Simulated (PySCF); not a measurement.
# LaSCl: structure of the singlet

The runs use PySCF 2.14.0; PBE0, basis La def2-TZVP with ECP46, S def2-TZVP, Cl def2-TZVP, scalar-relativistic core potentials, no spin–orbit coupling, density fitting.

### 1 The system as given

3 atoms, charge 0, spin multiplicity 1.

Bond lengths: La1–S2 2.330 Å, La1–Cl3 2.790 Å. Angles: S2–La1–Cl3 180.0°.

```xyz
3
charge 0 multiplicity 1
La    0.0000    0.0000    0.0000
S     0.0000    0.0000   -2.3300
Cl    0.0000    0.0000    2.7900
```

### 2 The SCF at the typed geometry

One driver script runs all steps and calls PySCF; scf.py shows how it sets up the SCF of each step. The optimiser is the driver's own. After this first run the driver tries any further starts and a stability analysis.

scf.py reads:

```python
from pyscf import gto, scf, dft
mol = gto.M(atom='''
La     0.000000     0.000000     0.000000
S      0.000000     0.000000    -2.330000
Cl     0.000000     0.000000     2.790000''',
    basis={'La': 'def2-TZVP', 'S': 'def2-TZVP', 'Cl': 'def2-TZVP'},
    ecp={'La': 'def2-TZVP'},
    charge=0, spin=0)
mf = dft.RKS(mol, xc='PBE0')
mf.grids.atom_grid = (50, 194)
mf.grids.prune = None
aux = {'La': 'def2-universal-JKFIT', 'S': 'def2-universal-JKFIT', 'Cl': 'def2-universal-JKFIT'}
mf = mf.density_fit(auxbasis=aux)
mf.conv_tol = 1e-08
mf.diis_space = 10
mf.max_cycle = 60
mf.verbose = 4
# dm0: spherical densities of the free atoms in this basis, scaled to the electron count
mf.diis, mf.max_cycle = scf.ADIIS(), 15
mf.kernel(dm0)
mf.diis, mf.max_cycle = True, 60
mf.kernel(mf.make_rdm1())
```

Launch:

```console
$ OMP_NUM_THREADS=2 python axn.py task.json out
```

**Question.** How long does this step take on 2 threads of Intel Xeon at 2.70GHz, shared host?

About 32 s, with a peak of 0.53 GiB.
